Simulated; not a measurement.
**ZrPt (CsCl type): from the first guess to the electronic structure**

Task: find the zero-pressure cell of ZrPt (CsCl type) and describe its electrons.

Method: DFT r²SCAN, scalar-relativistic, plane waves, PAW (the target; the first runs use scalar-relativistic PBE).

2 further runs of the same task are left out: 2 that didn't finish.

## (1) The starting structure

It takes space group Pm-3m (No. 221, cubic). The conventional cell has a = 3.321 Å, b = 3.321 Å, c = 3.321 Å, α = 90.00°, β = 90.00°, γ = 90.00°. Zr (site symmetry m-3m) has 8 Pt at 2.88 Å as nearest neighbours. Around Pt (site symmetry m-3m) lie 8 Zr at 2.88 Å.

Coordinates:

```cif
data_structure
_symmetry_space_group_name_H-M 'Pm-3m'
_symmetry_Int_Tables_number 221
_cell_length_a 3.3210
_cell_length_b 3.3210
_cell_length_c 3.3210
_cell_angle_alpha 90.000
_cell_angle_beta 90.000
_cell_angle_gamma 90.000
_cell_volume 36.63
loop_
_atom_site_label
_atom_site_type_symbol
_atom_site_symmetry_multiplicity
_atom_site_Wyckoff_symbol
_atom_site_fract_x
_atom_site_fract_y
_atom_site_fract_z
_atom_site_occupancy
Zr1 Zr 1 a 0.00000 0.00000 0.00000 1
Pt1 Pt 1 b 0.50000 0.50000 0.50000 1
```

## (2) At the starting volume (PBE, 6×6×6 mesh)

input.yaml reads:

```yaml
crystal:
  lattice:
    - [3.3209939807, 0.0, 0.0]
    - [0.0, 3.3209939807, 0.0]
    - [0.0, 0.0, 3.3209939807]
  atoms:
    - { symbol: Zr, position: [0.0, 0.0, 0.0] }
    - { symbol: Pt, position: [0.5, 0.5, 0.5] }
basis:
  ecutwfc: 420
  ecutrho_ratio: 4
kpoints:
  mp_grid: { grid: [6, 6, 6] }
hamiltonian:
  xc: pbe
scf:
  occupations: { method: gaussian, width: 0.05 }
output:
  forces: true
  stress: true
  eigenvalues: true
```

Run with:

```bash
$ dft run input.yaml --threads 2 --pin off --max-ram 2662MiB --backend cpu --events-out ev --progress --plain --runs-dir out
```

Output (excerpt; [...] marks lines left out):

```text
Warning: RAYON_NUM_THREADS=2 ignored (pool sized by the plan → 2); use --threads N
[...]
Pseudopotentials: kind: paw
Pseudopotential: Zr, paw, valence charge 12, recommended cutoff 420 eV (normal), Zr.paw
Pseudopotential: Pt, paw, valence charge 18, recommended cutoff 420 eV (normal), Pt.paw
Functional definition: PBE
[...]
Crystal: 2 atoms, lattice volume = 36.627 Å³
Basis set: ecut = 420 eV, 739 PW (Γ), exchange–correlation on 48×48×48 points (8 copies of the dense FFT grid, shifted against one another)
Bands: 19, of which v1, the nominal top of the filled ones, is band 15 counted from 1 (14 counted from 0)
Symmetry: 48 space group operations
Space group: Pm-3m (ITA 221), of the structure as read, at distance tolerance 3.3e-5 Å
k-points: 20 of 216
[...]
SCF iter   1: F=—  HF=-16708.659622 eV  |F-HF|=—  |Δ(HF+E_count)|=         —  Δρ=2.81e-3  dr2=2.70e-3  ethr=1.77e-3  ⟨swp⟩=4.5  Hψ=1531  notcnv=0
[...]
SCF iter   6: F=-16708.660506 eV  HF=-16708.660506 eV  |F-HF|=3.64e-12  |Δ(HF+E_count)|=  2.44e-10  Δρ=8.70e-7  dr2=5.98e-11  ethr=7.48e-12  ⟨swp⟩=2.2  Hψ=1256  notcnv=0
[...]
SCF converged after 6 iterations
Free energy (F): -16708.660506 eV
[...]
E sigma→0 (E₀):  -16708.658978 eV
Entropy (-TS):   -0.003056 eV (-1.528 meV/atom)
Fermi energy:    19.037547 eV
[...]
--- Forces (eV/Å), atoms counted from 1 ---
  atom   1  Zr    -0.00000000     0.00000000    -0.00000000
  atom   2  Pt     0.00000000    -0.00000000    -0.00000000
[...]
--- Stress (GPa, compression-positive) ---
        4.846746       0.000000       0.000000
       -0.000000       4.846746       0.000000
        0.000000       0.000000       4.846746
  P = ⅓ Tr σ = 4.8467 GPa (48.467 kbar)
--- Band table (eV; the first three rows and the last of 20) ---
  k-point 0: bands = ["-79.7846", "-33.9950", "-33.9950", "-33.9950", "-30.3083", "-8.1653", "-8.1653", "-8.1653", "10.7638", "13.3386", "13.3386", "15.7708", "15.7708", "15.7708", "19.8852", "19.8852", "22.9977", "22.9977", "22.9977"]
[...]
```

It took 0.6 s on 2 threads of Arm Neoverse V1, shared host; peak memory 0.29 GiB.

This gives: volume 18.314 Å³/atom, pressure 4.85 GPa, no gap.

## (3) Volume 18.905 Å³/atom (PBE, 6×6×6 mesh)

Changes to input.yaml since step 2:

```diff
@@ -2,5 +2,5 @@
   lattice:
-    - [3.3209939807, 0.0, 0.0]
-    - [0.0, 3.3209939807, 0.0]
-    - [0.0, 0.0, 3.3209939807]
+    - [3.3563844225, 0.0, 0.0]
+    - [0.0, 3.3563844225, 0.0]
+    - [0.0, 0.0, 3.3563844225]
   atoms:
```

Run with:

```bash
$ dft run input.yaml --threads 2 --pin off --max-ram 2662MiB --backend cpu --events-out ev --progress --plain --runs-dir out
```

Output (excerpt; [...] marks lines left out):

```text
Warning: RAYON_NUM_THREADS=2 ignored (pool sized by the plan → 2); use --threads N
[...]
[... 4 set-up lines as earlier in the session ...]
[...]
Crystal: 2 atoms, lattice volume = 37.811 Å³
Basis set: ecut = 420 eV, 739 PW (Γ), exchange–correlation on 48×48×48 points (8 copies of the dense FFT grid, shifted against one another)
Bands: 19, of which v1, the nominal top of the filled ones, is band 15 counted from 1 (14 counted from 0)
[... 1 set-up line as earlier in the session ...]
Space group: Pm-3m (ITA 221), of the structure as read, at distance tolerance 3.4e-5 Å
k-points: 20 of 216
[...]
SCF iter   1: F=—  HF=-16708.674360 eV  |F-HF|=—  |Δ(HF+E_count)|=         —  Δρ=3.23e-3  dr2=4.46e-3  ethr=1.77e-3  ⟨swp⟩=4.6  Hψ=1519  notcnv=0
[...]
SCF iter   6: F=-16708.674936 eV  HF=-16708.674936 eV  |F-HF|=0.00e0  |Δ(HF+E_count)|=  3.67e-10  Δρ=8.20e-7  dr2=6.15e-11  ethr=2.31e-11  ⟨swp⟩=2.7  Hψ=1246  notcnv=0
[...]
SCF converged after 6 iterations
Free energy (F): -16708.674936 eV
[...]
E sigma→0 (E₀):  -16708.673087 eV
Entropy (-TS):   -0.003699 eV (-1.849 meV/atom)
Fermi energy:    18.320293 eV
[...]
--- Forces (eV/Å), atoms counted from 1 ---
  atom   1  Zr    -0.00000000     0.00000000    -0.00000000
  atom   2  Pt     0.00000000    -0.00000000     0.00000000
[...]
--- Stress (GPa, compression-positive) ---
       -0.771153      -0.000000       0.000000
        0.000000      -0.771153       0.000000
        0.000000       0.000000      -0.771153
  P = ⅓ Tr σ = -0.7712 GPa (-7.712 kbar)
--- Band table (eV; the first three rows and the last of 20) ---
  k-point 0: bands = ["-80.4075", "-34.6130", "-34.6130", "-34.6130", "-31.0977", "-8.9557", "-8.9557", "-8.9557", "10.2298", "12.8619", "12.8619", "15.1692", "15.1692", "15.1692", "19.1428", "19.1428", "22.1245", "22.1245", "22.1245"]
[...]
```

Wall time 0.6 s (2 threads of Arm Neoverse V1, shared host); peak memory 0.29 GiB.

This gives: volume 18.905 Å³/atom, pressure -0.77 GPa, a metal on this mesh.

## (4) Stepping to 18.818 Å³/atom (PBE, 6×6×6 mesh)

Changes to input.yaml since step 3:

```diff
@@ -2,5 +2,5 @@
   lattice:
-    - [3.3563844225, 0.0, 0.0]
-    - [0.0, 3.3563844225, 0.0]
-    - [0.0, 0.0, 3.3563844225]
+    - [3.3511926579, 0.0, 0.0]
+    - [0.0, 3.3511926579, 0.0]
+    - [0.0, 0.0, 3.3511926579]
   atoms:
```

Run with:

```bash
$ dft run input.yaml --threads 2 --pin off --max-ram 2662MiB --backend cpu --events-out ev --progress --plain --runs-dir out
```

Output (excerpt; [...] marks lines left out):

```text
Warning: RAYON_NUM_THREADS=2 ignored (pool sized by the plan → 2); use --threads N
[...]
[... 4 set-up lines as earlier in the session ...]
[...]
Crystal: 2 atoms, lattice volume = 37.636 Å³
Basis set: ecut = 420 eV, 739 PW (Γ), exchange–correlation on 48×48×48 points (8 copies of the dense FFT grid, shifted against one another)
Bands: 19, of which v1, the nominal top of the filled ones, is band 15 counted from 1 (14 counted from 0)
[... 2 set-up lines as earlier in the session ...]
k-points: 20 of 216
[...]
SCF iter   1: F=—  HF=-16708.674716 eV  |F-HF|=—  |Δ(HF+E_count)|=         —  Δρ=3.18e-3  dr2=4.21e-3  ethr=1.77e-3  ⟨swp⟩=4.6  Hψ=1524  notcnv=0
[...]
SCF iter   6: F=-16708.675353 eV  HF=-16708.675353 eV  |F-HF|=3.64e-12  |Δ(HF+E_count)|=  1.56e-10  Δρ=8.60e-7  dr2=6.40e-11  ethr=1.75e-11  ⟨swp⟩=2.5  Hψ=1281  notcnv=0
[...]
SCF converged after 6 iterations
Free energy (F): -16708.675353 eV
[...]
E sigma→0 (E₀):  -16708.673577 eV
Entropy (-TS):   -0.003553 eV (-1.776 meV/atom)
Fermi energy:    18.423347 eV
[...]
--- Forces (eV/Å), atoms counted from 1 ---
  atom   1  Zr    -0.00000000     0.00000000    -0.00000000
  atom   2  Pt     0.00000000    -0.00000000    -0.00000000
[...]
--- Stress (GPa, compression-positive) ---
       -0.003052       0.000000       0.000000
        0.000000      -0.003052       0.000000
        0.000000       0.000000      -0.003052
  P = ⅓ Tr σ = -0.0031 GPa (-0.031 kbar)
--- Band table (eV; the first three rows and the last of 20) ---
  k-point 0: bands = ["-80.3179", "-34.5241", "-34.5241", "-34.5241", "-30.9833", "-8.8412", "-8.8412", "-8.8412", "10.3065", "12.9307", "12.9307", "15.2558", "15.2558", "15.2558", "19.2500", "19.2500", "22.2507", "22.2507", "22.2507"]
[...]
```

Run time: 1.7 s. Hardware: 2 threads of Arm Neoverse V1, shared host; peak memory 0.29 GiB.

Result: volume 18.818 Å³/atom, pressure 0.00 GPa, no gap.

## (5) First run at r²SCAN

Changes to input.yaml since step 4:

```diff
@@ -9,8 +9,8 @@
 basis:
-  ecutwfc: 420
+  ecutwfc: 500
   ecutrho_ratio: 4
 kpoints:
-  mp_grid: { grid: [6, 6, 6] }
+  mp_grid: { grid: [10, 10, 10] }
 hamiltonian:
-  xc: pbe
+  xc: r2scan
 scf:
```

Run with:

```bash
$ dft run input.yaml --threads 2 --pin off --max-ram 2662MiB --backend cpu --events-out ev --progress --plain --runs-dir out
```

Output (excerpt; [...] marks lines left out):

```text
Warning: RAYON_NUM_THREADS=2 ignored (pool sized by the plan → 2); use --threads N
[...]
[... 1 set-up line as earlier in the session ...]
Pseudopotential: Zr, paw, valence charge 12, recommended cutoff 500 eV (meta_gga), Zr.paw
Pseudopotential: Pt, paw, valence charge 18, recommended cutoff 500 eV (meta_gga), Pt.paw
Functional definition: r2SCAN
[...]
Crystal: 2 atoms, lattice volume = 37.636 Å³
Basis set: ecut = 500 eV, 949 PW (Γ), exchange–correlation on 100×100×100 points (64 copies of the dense FFT grid, shifted against one another)
Bands: 19, of which v1, the nominal top of the filled ones, is band 15 counted from 1 (14 counted from 0)
[... 2 set-up lines as earlier in the session ...]
k-points: 56 of 1000
[...]
SCF converged after 7 iterations
Free energy (F): -16733.784208 eV
[...]
E sigma→0 (E₀):  -16733.783219 eV
Entropy (-TS):   -0.001979 eV (-0.990 meV/atom)
Fermi energy:    18.449231 eV
[...]
--- Forces (eV/Å), atoms counted from 1 ---
  atom   1  Zr    -0.00000000     0.00000000     0.00000000
  atom   2  Pt     0.00000000    -0.00000000    -0.00000000
[...]
--- Stress (GPa, compression-positive) ---
       -1.585987       0.000000       0.000000
        0.000000      -1.585987       0.000000
        0.000000       0.000000      -1.585987
  P = ⅓ Tr σ = -1.5860 GPa (-15.860 kbar)
--- Band table (eV; the first three rows and the last of 56) ---
  k-point 0: bands = ["-82.4136", "-36.0142", "-36.0142", "-36.0142", "-32.8992", "-10.0385", "-10.0385", "-10.0385", "9.8453", "12.6335", "12.6335", "15.0774", "15.0774", "15.0774", "19.3346", "19.3346", "22.3787", "22.3787", "22.3787"]
[...]
```

It took 3.8 s on 2 threads of Arm Neoverse V1, shared host; peak memory 0.41 GiB.

This gives: volume 18.818 Å³/atom, pressure -1.59 GPa, a metal on this mesh.

## (6) Stepping to 18.619 Å³/atom

Changes to input.yaml since step 5:

```diff
@@ -2,5 +2,5 @@
   lattice:
-    - [3.3511926579, 0.0, 0.0]
-    - [0.0, 3.3511926579, 0.0]
-    - [0.0, 0.0, 3.3511926579]
+    - [3.3393397894, 0.0, 0.0]
+    - [0.0, 3.3393397894, 0.0]
+    - [0.0, 0.0, 3.3393397894]
   atoms:
```

Run with:

```bash
$ dft run input.yaml --threads 2 --pin off --max-ram 2662MiB --backend cpu --events-out ev --progress --plain --runs-dir out
```

Output (excerpt; [...] marks lines left out):

```text
Warning: RAYON_NUM_THREADS=2 ignored (pool sized by the plan → 2); use --threads N
[...]
[... 4 set-up lines as earlier in the session ...]
[...]
Crystal: 2 atoms, lattice volume = 37.238 Å³
Basis set: ecut = 500 eV, 949 PW (Γ), exchange–correlation on 100×100×100 points (64 copies of the dense FFT grid, shifted against one another)
Bands: 19, of which v1, the nominal top of the filled ones, is band 15 counted from 1 (14 counted from 0)
[... 2 set-up lines as earlier in the session ...]
k-points: 56 of 1000
[...]
SCF converged after 7 iterations
Free energy (F): -16733.785852 eV
[...]
E sigma→0 (E₀):  -16733.785024 eV
Entropy (-TS):   -0.001656 eV (-0.828 meV/atom)
Fermi energy:    18.683710 eV
[...]
--- Forces (eV/Å), atoms counted from 1 ---
  atom   1  Zr    -0.00000000     0.00000000    -0.00000000
  atom   2  Pt     0.00000000    -0.00000000     0.00000000
[...]
--- Stress (GPa, compression-positive) ---
        0.283136       0.000000       0.000000
        0.000000       0.283136       0.000000
        0.000000       0.000000       0.283136
  P = ⅓ Tr σ = 0.2831 GPa (2.831 kbar)
--- Band table (eV; the first three rows and the last of 56) ---
  k-point 0: bands = ["-82.2066", "-35.8091", "-35.8091", "-35.8091", "-32.6325", "-9.7718", "-9.7718", "-9.7718", "10.0222", "12.7890", "12.7890", "15.2762", "15.2762", "15.2762", "19.5824", "19.5824", "22.6721", "22.6721", "22.6721"]
[...]
```

Wall time 3.8 s (2 threads of Arm Neoverse V1, shared host); peak memory 0.42 GiB.

Result: volume 18.619 Å³/atom, pressure 0.28 GPa, metallic.

## (7) Volume 18.648 Å³/atom

Changes to input.yaml since step 6:

```diff
@@ -2,5 +2,5 @@
   lattice:
-    - [3.3393397894, 0.0, 0.0]
-    - [0.0, 3.3393397894, 0.0]
-    - [0.0, 0.0, 3.3393397894]
+    - [3.3410965851, 0.0, 0.0]
+    - [0.0, 3.3410965851, 0.0]
+    - [0.0, 0.0, 3.3410965851]
   atoms:
```

Run with:

```bash
$ dft run input.yaml --threads 2 --pin off --max-ram 2662MiB --backend cpu --events-out ev --progress --plain --runs-dir out
```

Output (excerpt; [...] marks lines left out):

```text
Warning: RAYON_NUM_THREADS=2 ignored (pool sized by the plan → 2); use --threads N
[...]
[... 4 set-up lines as earlier in the session ...]
[...]
Crystal: 2 atoms, lattice volume = 37.296 Å³
Basis set: ecut = 500 eV, 949 PW (Γ), exchange–correlation on 100×100×100 points (64 copies of the dense FFT grid, shifted against one another)
Bands: 19, of which v1, the nominal top of the filled ones, is band 15 counted from 1 (14 counted from 0)
[... 2 set-up lines as earlier in the session ...]
k-points: 56 of 1000
[...]
SCF converged after 7 iterations
Free energy (F): -16733.785904 eV
[...]
E sigma→0 (E₀):  -16733.785052 eV
Entropy (-TS):   -0.001703 eV (-0.852 meV/atom)
Fermi energy:    18.648808 eV
[...]
--- Forces (eV/Å), atoms counted from 1 ---
  atom   1  Zr    -0.00000000     0.00000000     0.00000000
  atom   2  Pt     0.00000000    -0.00000000     0.00000000
[...]
--- Stress (GPa, compression-positive) ---
       -0.000309       0.000000       0.000000
        0.000000      -0.000309      -0.000000
        0.000000       0.000000      -0.000309
  P = ⅓ Tr σ = -0.0003 GPa (-0.003 kbar)
--- Band table (eV; the first three rows and the last of 56) ---
  k-point 0: bands = ["-82.2375", "-35.8397", "-35.8397", "-35.8397", "-32.6722", "-9.8115", "-9.8115", "-9.8115", "9.9958", "12.7658", "12.7658", "15.2466", "15.2466", "15.2466", "19.5455", "19.5455", "22.6284", "22.6284", "22.6284"]
[...]
```

Run time: 4.3 s. Hardware: 2 threads of Arm Neoverse V1, shared host; peak memory 0.42 GiB.

Read off: volume 18.648 Å³/atom, pressure 0.00 GPa, a metal on this mesh.

## (8) Pressure against volume so far

```csv
step,level,mesh,relaxed,volume (Å³/atom),pressure (GPa)
2,PBE,6×6×6,nothing,18.314,4.85
3,PBE,6×6×6,nothing,18.905,-0.77
4,PBE,6×6×6,nothing,18.818,0.00
5,r²SCAN,10×10×10,nothing,18.818,-1.59
6,r²SCAN,10×10×10,nothing,18.619,0.28
7,r²SCAN,10×10×10,nothing,18.648,0.00
```

The cell before and after:

| cell as typed | before | after | change |
| --- | --- | --- | --- |
| a (Å) | 3.321 | 3.341 | +0.6 % |
| b (Å) | 3.321 | 3.341 | +0.6 % |
| c (Å) | 3.321 | 3.341 | +0.6 % |
| volume (Å³/atom) | 18.314 | 18.648 | +1.8 % |
| shortest distance (Å) | 2.876 | 2.893 | +0.6 % |
| space group | Pm-3m | Pm-3m | same |

[end of part 1 of 2]
